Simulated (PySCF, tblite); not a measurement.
# C4H11GeNO2: geometry, infrared bands and NMR shifts

What infrared bands and NMR shifts should C4H11GeNO2 (`C[N](C)[GeH]1[O]CC[O]1`) show?

The runs use tblite 0.8.0 and PySCF 2.14.0, with density-fitted response routines of our own; the level of theory stands in each step. All values are computed, except where a source is named. Atoms are numbered from 0 throughout.

## Step 1: The starting structure

19 atoms, charge 0, multiplicity 1; geometry from: force field or distance geometry start.

Bonds of the start (Å): C0–N1 1.46, N1–C2 1.47, N1–Ge3 1.87, Ge3–O4 1.78, O4–C5 1.41, C5–C6 1.55, C6–O7 1.40, O7–Ge3 1.76, C0–H8 1.11, C0–H9 1.12, C0–H10 1.10, C2–H11 1.11, C2–H12 1.10, C2–H13 1.12, Ge3–H14 1.54, C5–H15 1.12, C5–H16 1.10, C6–H17 1.11, C6–H18 1.12.

## Step 2: Relaxing the molecule with GFN2-xTB

The job: settings as JSON, then the geometry in Å.

```
{"job": {"kind": "relax", "xc": "GFN2-xTB", "basis": "xTB"}, "charge": 0, "multiplicity": 1}
C      1.313500     0.504200     1.339000
N      1.390300    -0.691900     0.496600
C      2.465300    -0.544400    -0.490500
Ge    -0.239900    -0.949900    -0.391900
O     -1.570300    -1.097300     0.787500
C     -2.505100    -0.180400     0.266000
C     -1.794000     0.980600    -0.474300
O     -0.724400     0.511700    -1.251000
H      1.117800     1.411400     0.726600
H      0.484700     0.391900     2.089500
H      2.248100     0.646900     1.903200
H      2.527800    -1.464700    -1.109400
H      3.431600    -0.397200     0.019500
H      2.265600     0.328000    -1.163700
H     -0.190400    -2.176600    -1.325500
H     -3.110800     0.229800     1.115500
H     -3.185700    -0.704800    -0.426400
H     -2.526600     1.496500    -1.121800
H     -1.407300     1.715600     0.274600
```

Run with:

```console
> OMP_NUM_THREADS=1 python probes_run.py task.json out
```

The driver reads the jobs from task.json and runs them one after another.

Log:

```text
step      E/eV     max force
  0    -739.30197    2.187
  1    -739.44649    1.272
  2    -739.53393    0.665
  3    -739.55719    0.491
  4    -739.57758    0.262
  5    -739.58682    0.272
  6    -739.59568    0.302
  7    -739.60239    0.276
  8    -739.60951    0.242
  9    -739.61510    0.175
 10    -739.62000    0.211
 11    -739.62525    0.221
 12    -739.63197    0.220
 13    -739.63947    0.216
 14    -739.64585    0.186
 15    -739.65036    0.162
 16    -739.65397    0.216
 17    -739.65759    0.227
 18    -739.66167    0.163
 19    -739.66588    0.175
 20    -739.66983    0.153
 21    -739.67353    0.204
 22    -739.67734    0.235
 23    -739.68154    0.202
 24    -739.68570    0.127
 25    -739.68933    0.136
 26    -739.69272    0.210
 27    -739.69642    0.243
 28    -739.70031    0.205
 29    -739.70430    0.158
 30    -739.70864    0.215
 31    -739.71375    0.216
 32    -739.71958    0.224
 33    -739.72486    0.175
 34    -739.72887    0.158
 35    -739.73289    0.190
 36    -739.73741    0.269
 37    -739.74209    0.271
 38    -739.74732    0.168
 39    -739.75154    0.119
 40    -739.75285    0.139
 41    -739.75562    0.114
 42    -739.75722    0.080
 43    -739.75852    0.083
 44    -739.75969    0.104
 45    -739.76089    0.090
 46    -739.76224    0.079
 47    -739.76312    0.080
 48    -739.76423    0.073
 49    -739.76518    0.070
 50    -739.76607    0.064
 51    -739.76688    0.066
 52    -739.76779    0.074
 53    -739.76874    0.088
 54    -739.76954    0.079
 55    -739.77012    0.078
 56    -739.77060    0.074
 57    -739.77106    0.069
 58    -739.77147    0.043
 59    -739.77169    0.038
 60    -739.77186    0.040
 61    -739.77205    0.053
 62    -739.77227    0.047
 63    -739.77246    0.028
 64    -739.77264    0.029
 65    -739.77283    0.039
 66    -739.77306    0.056
 67    -739.77331    0.056
 68    -739.77351    0.037
 69    -739.77365    0.028
 70    -739.77376    0.028
 71    -739.77389    0.035
 72    -739.77404    0.033
 73    -739.77421    0.028
 74    -739.77442    0.033
 75    -739.77467    0.041
 76    -739.77493    0.049
 77    -739.77518    0.040
 78    -739.77543    0.041
 79    -739.77567    0.035
 80    -739.77593    0.039
 81    -739.77618    0.034
 82    -739.77634    0.030
 83    -739.77648    0.024
 84    -739.77659    0.028
 85    -739.77670    0.033
 86    -739.77680    0.029
 87    -739.77692    0.021
 88    -739.77704    0.025
 89    -739.77715    0.022
 90    -739.77724    0.022
 91    -739.77730    0.019
 92    -739.77734    0.014
 93    -739.77738    0.015
 94    -739.77743    0.017
 95    -739.77747    0.018
 96    -739.77752    0.017
 97    -739.77757    0.016
 98    -739.77763    0.018
 99    -739.77770    0.016
100    -739.77776    0.017
101    -739.77780    0.013
102    -739.77783    0.014
103    -739.77787    0.016
104    -739.77792    0.015
105    -739.77797    0.017
106    -739.77801    0.014
107    -739.77804    0.015
108    -739.77808    0.014
109    -739.77812    0.014
110    -739.77815    0.012
111    -739.77817    0.011
112    -739.77819    0.010
113    -739.77822    0.013
114    -739.77825    0.016
115    -739.77829    0.018
116    -739.77834    0.020
117    -739.77841    0.024
118    -739.77853    0.028
119    -739.77872    0.038
120    -739.77892    0.036
121    -739.77906    0.028
122    -739.77913    0.019
123    -739.77918    0.011
124    -739.77921    0.010
125    -739.77922    0.008
```

The steps of the relaxation: (not every step is listed)

| step | energy from step 0 (eV) | largest force (eV/Å) |
| --- | --- | --- |
| 0 | 0.0000 | 2.1873 |
| 1 | -0.1445 | 1.2717 |
| 2 | -0.2320 | 0.6649 |
| 3 | -0.2552 | 0.4906 |
| 4 | -0.2756 | 0.2622 |
| 5 | -0.2849 | 0.2722 |
| 6 | -0.2937 | 0.3020 |
| 7 | -0.3004 | 0.2764 |
| 8 | -0.3075 | 0.2415 |
| 19 | -0.3639 | 0.1749 |
| 30 | -0.4067 | 0.2148 |
| 41 | -0.4537 | 0.1141 |
| 52 | -0.4658 | 0.0741 |
| 63 | -0.4705 | 0.0277 |
| 74 | -0.4724 | 0.0328 |
| 85 | -0.4747 | 0.0326 |
| 96 | -0.4755 | 0.0168 |
| 107 | -0.4761 | 0.0148 |
| 118 | -0.4766 | 0.0278 |
| 120 | -0.4769 | 0.0362 |
| 121 | -0.4771 | 0.0279 |
| 122 | -0.4772 | 0.0190 |
| 123 | -0.4772 | 0.0111 |
| 124 | -0.4772 | 0.0105 |
| 125 | -0.4773 | 0.0077 |

Close pairs (by a distance rule), those that changed most:

| bond | before (Å) | after (Å) | change (Å) |
| --- | --- | --- | --- |
| N1–Ge3 | 1.874 | 1.811 | -0.063 |
| Ge3–O7 | 1.763 | 1.803 | +0.040 |
| Ge3–H14 | 1.542 | 1.507 | -0.035 |
| C0–H9 | 1.124 | 1.089 | -0.035 |
| C5–H15 | 1.121 | 1.092 | -0.029 |
| C2–H13 | 1.120 | 1.096 | -0.024 |
| C6–H18 | 1.118 | 1.095 | -0.023 |
| N1–C2 | 1.467 | 1.445 | -0.021 |

The final coordinates are the input of the step that follows.

## Step 3: Harmonic vibrations with GFN2-xTB

The job: settings as JSON, then the geometry in Å.

```
{"job": {"kind": "ir", "xc": "GFN2-xTB", "basis": "xTB"}, "charge": 0, "multiplicity": 1}
C      1.537570     0.604474     1.319244
N      1.403751    -0.389684     0.275511
C      2.650632    -0.677652    -0.396558
Ge    -0.187205    -0.694064    -0.534398
O     -1.444307    -0.898551     0.708211
C     -2.626331    -0.217392     0.357641
C     -2.275908     0.956254    -0.579677
O     -1.126170     0.628938    -1.321045
H      1.865215     1.574403     0.925447
H      0.576470     0.728418     1.816537
H      2.269775     0.264398     2.056421
H      2.473019    -1.401068    -1.191910
H      3.361623    -1.107082     0.314698
H      3.097984     0.222021    -0.833636
H      0.001138    -1.831843    -1.504893
H     -3.099210     0.142867     1.274151
H     -3.308604    -0.906221    -0.151714
H     -3.094473     1.149716    -1.277571
H     -2.084772     1.861318     0.007033
```

Log:

```text
mode    cm-1     km/mol
  1      45.2      0.52
  2      73.9      0.87
  3      88.9      2.03
  4     146.8      3.72
  5     160.0      6.09
  6     187.8     26.15
  7     216.4      1.61
  8     259.7      7.36
  9     285.9      5.57
 10     323.7     28.69
 11     371.9     64.41
 12     447.5     93.00
 13     510.9     39.46
 14     530.0     44.80
 15     571.1     46.63
 16     646.5     76.17
 17     680.0    121.35
 18     887.3     15.47
 19     929.4     50.00
 20     972.9     85.40
 21    1049.7      5.87
 22    1051.9      0.78
 23    1062.5    145.23
 24    1092.9      0.38
 25    1116.5     53.63
 26    1124.0      2.31
 27    1194.2      0.55
 28    1200.0     45.99
 29    1204.7      9.62
 30    1242.5     16.68
 31    1300.3      5.13
 32    1318.7      2.58
 33    1408.2      0.20
 34    1416.8      1.52
 35    1466.3      1.89
 36    1474.4      9.14
 37    1477.2      0.11
 38    1488.8      2.39
 39    1490.7     10.11
 40    1500.8      2.32
 41    1903.4    298.66
 42    2892.3     58.89
 43    2903.3     55.36
 44    2903.7      9.29
 45    2916.4    103.70
 46    2946.6     42.17
 47    2948.5     48.85
 48    2951.9     76.95
 49    2956.8     57.57
 50    2994.2     33.55
 51    3003.5     20.61
```

Which atoms move in the most intense modes:

| cm⁻¹ | km/mol | atoms |
| --- | --- | --- |
| 448 | 93.0 | O7 37 %, O4 26 %, Ge3 19 % |
| 646 | 76.2 | O4 18 %, O7 17 %, C5 16 %, C6 16 % |
| 680 | 121.3 | H14 92 % |
| 973 | 85.4 | N1 23 %, C2 23 %, C0 22 %, H11 16 % |
| 1062 | 145.2 | C6 31 %, C5 31 %, O7 13 %, O4 12 % |
| 1903 | 298.7 | H14 99 % |
| 2916 | 103.7 | H16 55 %, H18 37 % |
| 2952 | 77.0 | H10 81 % |

## Step 4: Nuclear shieldings: PBE0/pcSseg-1

The job, as its differences from that of step 3:

```diff
@@ -1,2 +1,2 @@
-{"job": {"kind": "ir", "xc": "GFN2-xTB", "basis": "xTB"}, "charge": 0, "multiplicity": 1}
+{"job": {"kind": "nmr", "xc": "PBE0", "basis": "pcSseg-1"}, "charge": 0, "multiplicity": 1}
 C      1.537570     0.604474     1.319244
```

Level: GIAO PBE0/pcSseg-1 NMR shielding, non-relativistic, gas phase.

Log:

```text
coarse grid: 70808 points
cycle   1  E = -2440.1270993855  dE =  3.827e-01  |g| = 1.284e+00  |ddm| = 3.957e+00
cycle   2  E = -2439.8142715717  dE =  3.128e-01  |g| = 1.831e+00  |ddm| = 2.012e+00
cycle   3  E = -2440.3295365019  dE = -5.153e-01  |g| = 2.036e-01  |ddm| = 1.414e+00
cycle   4  E = -2440.3356959573  dE = -6.159e-03  |g| = 8.265e-02  |ddm| = 1.626e-01
cycle   5  E = -2440.3365996111  dE = -9.037e-04  |g| = 2.211e-02  |ddm| = 6.610e-02
cycle   6  E = -2440.3366945829  dE = -9.497e-05  |g| = 6.726e-03  |ddm| = 1.932e-02
cycle   7  E = -2440.3367026745  dE = -8.092e-06  |g| = 1.030e-03  |ddm| = 5.417e-03
final grid: 150376 points
cycle   8  E = -2440.3367441753  dE =  9.061e-08  |g| = 1.443e-03  |ddm| = 2.634e-03
cycle   9  E = -2440.3367435150  dE =  6.603e-07  |g| = 2.403e-03  |ddm| = 2.842e-03
cycle  10  E = -2440.3367445710  dE = -1.056e-06  |g| = 2.202e-04  |ddm| = 1.736e-03
cycle  11  E = -2440.3367445808  dE = -9.790e-09  |g| = 3.622e-05  |ddm| = 1.966e-04
cycle  12  E = -2440.3367445810  dE = -1.828e-10  |g| = 6.594e-06  |ddm| = 2.281e-05
converged SCF energy = -2440.3367445810

GIAO shielding tensors (ppm)
atom      isotropic    diamagn.    paramagn.     s11        s22        s33       span
  0 C      146.775     246.820    -100.045    121.524    134.222    184.579     63.055
  1 N      215.453     333.283    -117.830    174.261    201.679    270.420     96.158
  2 C      146.185     243.436     -97.251    121.031    132.495    185.029     63.997
  3 Ge    1263.440    2759.842   -1496.402   1182.800   1267.371   1340.148    157.348
  4 O      298.405     403.136    -104.731    247.473    294.821    352.921    105.448
  5 C      119.379     242.530    -123.151     89.655    107.775    160.707     71.052
  6 C      119.018     243.451    -124.432     91.944    105.792    159.319     67.375
  7 O      288.430     404.611    -116.181    224.926    292.095    348.268    123.341
  8 H       29.147      31.051      -1.904     24.260     26.853     36.329     12.070
  9 H       28.441      32.204      -3.763     22.339     29.007     33.978     11.640
 10 H       29.268      29.963      -0.694     24.832     26.212     36.762     11.930
 11 H       28.709      29.655      -0.946     23.623     27.415     35.089     11.466
 12 H       29.040      28.224       0.816     24.040     26.428     36.653     12.613
 13 H       29.096      29.005       0.091     24.046     26.820     36.422     12.376
 14 H       26.250      30.579      -4.329     19.076     20.989     38.685     19.610
 15 H       27.514      28.381      -0.868     23.308     25.408     33.825     10.517
 16 H       27.830      28.386      -0.556     22.100     25.397     35.992     13.892
 17 H       27.626      27.949      -0.323     23.306     25.412     34.161     10.855
 18 H       27.774      30.471      -2.697     22.754     25.350     35.218     12.464
```

It took 47 s on 1 thread of Intel Xeon 6975P-C, shared host; peak memory 0.96 GiB.

Shifts follow as δ = σ(reference) − σ, with reference shieldings (ppm) from runs at the same level and on the same kind of geometry: 1H TMS 31.72, 13C TMS 186.9, 15N NH3 267.7, 17O H2O 336.1, 73Ge GeMe4 1331. The references are single molecules in the gas phase, so shifts against H2O, NH3, PH3, H3PO4 or CFCl3 are not on the usual liquid scales and can be off by tens of ppm. Atoms listed in one row are averaged.

| atoms | environment | σ (ppm) | δ (ppm) |
| --- | --- | --- | --- |
| C5, C6 | sp3 CH2 bonded to O | 119.2 | 67.7 |
| C0, C2 | methyl carbon bonded to N | 146.5 | 40.4 |
| H14 | hydrogen on a germanium bonded to N, 2 O, in a 5-membered ring | 26.25 | 5.47 |
| H15, H18 | hydrogen on an sp3 CH2 bonded to O | 27.64 | 4.07 |
| H16, H17 | hydrogen on an sp3 CH2 bonded to O | 27.73 | 3.99 |
| H8, H9, H10, H11, H12, H13 | hydrogen on a methyl carbon bonded to N | 28.95 | 2.77 |
| N1 | nitrogen bonded to 2 C, Ge | 215.5 | 52.3 |
| Ge3 | germanium bonded to N, 2 O, H, in a 5-membered ring | 1263 | 68 |
| O4, O7 | oxygen bonded to C, Ge, in a 5-membered ring | 293.4 | 42.7 |

Charges from the same density, by scheme (e):

| atoms | Mulliken | IAO | Hirshfeld | ESP fit |
| --- | --- | --- | --- | --- |
| C0, C2 | -0.05 | -0.30 | -0.07 | -0.46 |
| N1 | -0.88 | -0.46 | -0.17 | -0.21 |
| Ge3 | 1.21 | 1.21 | 0.53 | 0.87 |
| O4, O7 | -0.71 | -0.62 | -0.26 | -0.54 |
| C5, C6 | 0.06 | -0.07 | -0.01 | 0.15 |

Mayer bond orders: C0–N1 0.94, N1–C2 0.96, N1–Ge3 0.91, Ge3–O4 0.82, O4–C5 0.91, C5–C6 1.02, C6–O7 0.92, O7–Ge3 0.82.

Ring of atoms Ge3, O4, C5, C6, O7: NICS(0) -8.6, NICS(1) -3.3, NICS(1)zz -6.1 ppm (means of both faces).

Orbitals, density, ELF and potential are computed afterwards from the orbital file.

Frontier orbitals at PBE0/pcSseg-1, with the share of their density that lies nearest to each atom:

| orbital | energy (eV) | lies on |
| --- | --- | --- |
| HOMO | -6.59 | N1 60 %; H8, H13 about 7 % each |
| LUMO | 0.92 | Ge3 24 %; H14 17 %; O7 15 % |

ELF in a plane through or near 7 of the atoms.

Ten even steps from ' ' (0.00) to '@' (1.00):
```
                                                        
                                                        
                                                        
                                                        
              --==..  ..**##::                          
            ##@@@@%%==##@@@@@@                          
            %%@@@@@@**@@@@@@%%        ..==++::          
            ::%%@@%%..++@@%%          ++%%@@##          
          ..    ..++%%**::    ----..--**%%%%==          
      ..##@@##--..******++::::==++--==::====..          
      ==@@@@@@%%++%%--**##....::==--==--****==          
      --@@@@@@##==****##--==**::::..::++%%@@##..        
        ::==++##%%==  ..::::==..::    ::##@@##..        
            **@@@@%%  ..%%@@##**..      ..--::          
          ..##@@@@##  --@@@@@@@@--                      
            ::++++    ==@@@@@@@@++                      
                      --@@@@@@%%::                      
                          ....                          
                                                        
                                                        
```
The map spans 12.2 Å across and 9.9 Å up, centred on the molecule. Atoms in the plane (x, y in Å): N1 (-1.5, 0.0), Ge3 (0.1, -0.9), C5 (2.6, 0.0), H9 (-0.6, 1.8), H10 (-2.3, 1.8), H12 (-3.5, -0.4), H14 (-0.1, -2.4).

log10 of the density (e/Å³) in the same plane.

Ten even steps from '0' (-4.0) to '9' (1.6):
```
0000000000000000000000000000
0000000000000000000000000000
0000000001111000000000000000
0000001222233210000000000000
0000012344444431000010000000
0000124566666543112232210000
0000134677777643223444320000
0001234567777644444565431000
0012344556776555556676532000
0012455567876556667776532100
0023567777887776667776532100
0023567777777897666666532100
0012456666556787654555432000
0001245665456766543333321000
0001234555456765432222210000
0000023333345654321100000000
0000011222234443321000000000
0000000000122222100000000000
0000000000001111000000000000
0000000000000000000000000000
```
The map spans 12.2 Å across and 9.9 Å up, centred on the molecule. Atoms in the plane (x, y in Å): N1 (-1.5, 0.0), Ge3 (0.1, -0.9), C5 (2.6, 0.0), H9 (-0.6, 1.8), H10 (-2.3, 1.8), H12 (-3.5, -0.4), H14 (-0.1, -2.4).

On the surface of density 0.002 e/bohr³ the electrostatic potential runs from -1.64 V near O4 to 0.89 V near H14.

## Step 5: Summary of results

| quantity | value |
| --- | --- |
| strongest single infrared mode (GFN2-xTB) | 1903 cm⁻¹, 299 km/mol |
| zero-point energy (GFN2-xTB) | 93.4 kcal/mol |
| 13C shifts against TMS (PBE0/pcSseg-1, means over atoms taken as alike) | 67.7, 40.4 ppm |
| 1H shifts against TMS (PBE0/pcSseg-1, means over atoms taken as alike) | 5.47, 4.07, 3.99, 2.77 ppm |
| 15N shifts against NH3 (PBE0/pcSseg-1) | 52.3 ppm |
| 73Ge shifts against GeMe4 (PBE0/pcSseg-1) | 68 ppm |
| 17O shifts against H2O (PBE0/pcSseg-1, means over atoms taken as alike) | 42.7 ppm |
| surface potential, least and greatest | -1.64 V and 0.89 V |

In words: The optimisation took 125 steps and gained 0.477 eV; among the close pairs (by a distance rule), N1–Ge3 changed most, from 1.874 to 1.811 Å. No mode is imaginary among the 51: a minimum at this level. The strongest single mode, at 1903 cm⁻¹, moves mainly H14. GFN2-xTB is a fitted tight-binding method: band positions and strengths are rough. Its intensities can rank the bands wrongly. C5, C6 (mean) (sp3 CH2 bonded to O) lies farthest downfield among carbon, at 67.7 ppm; deshielded by the electronegative neighbour. At PBE0/pcSseg-1: Shielding is most anisotropic at Ge3 (span 157 ppm, paramagnetic term -1496 ppm). Spin-orbit coupling is left out, which matters for shieldings and couplings at and beside the heavy atoms.
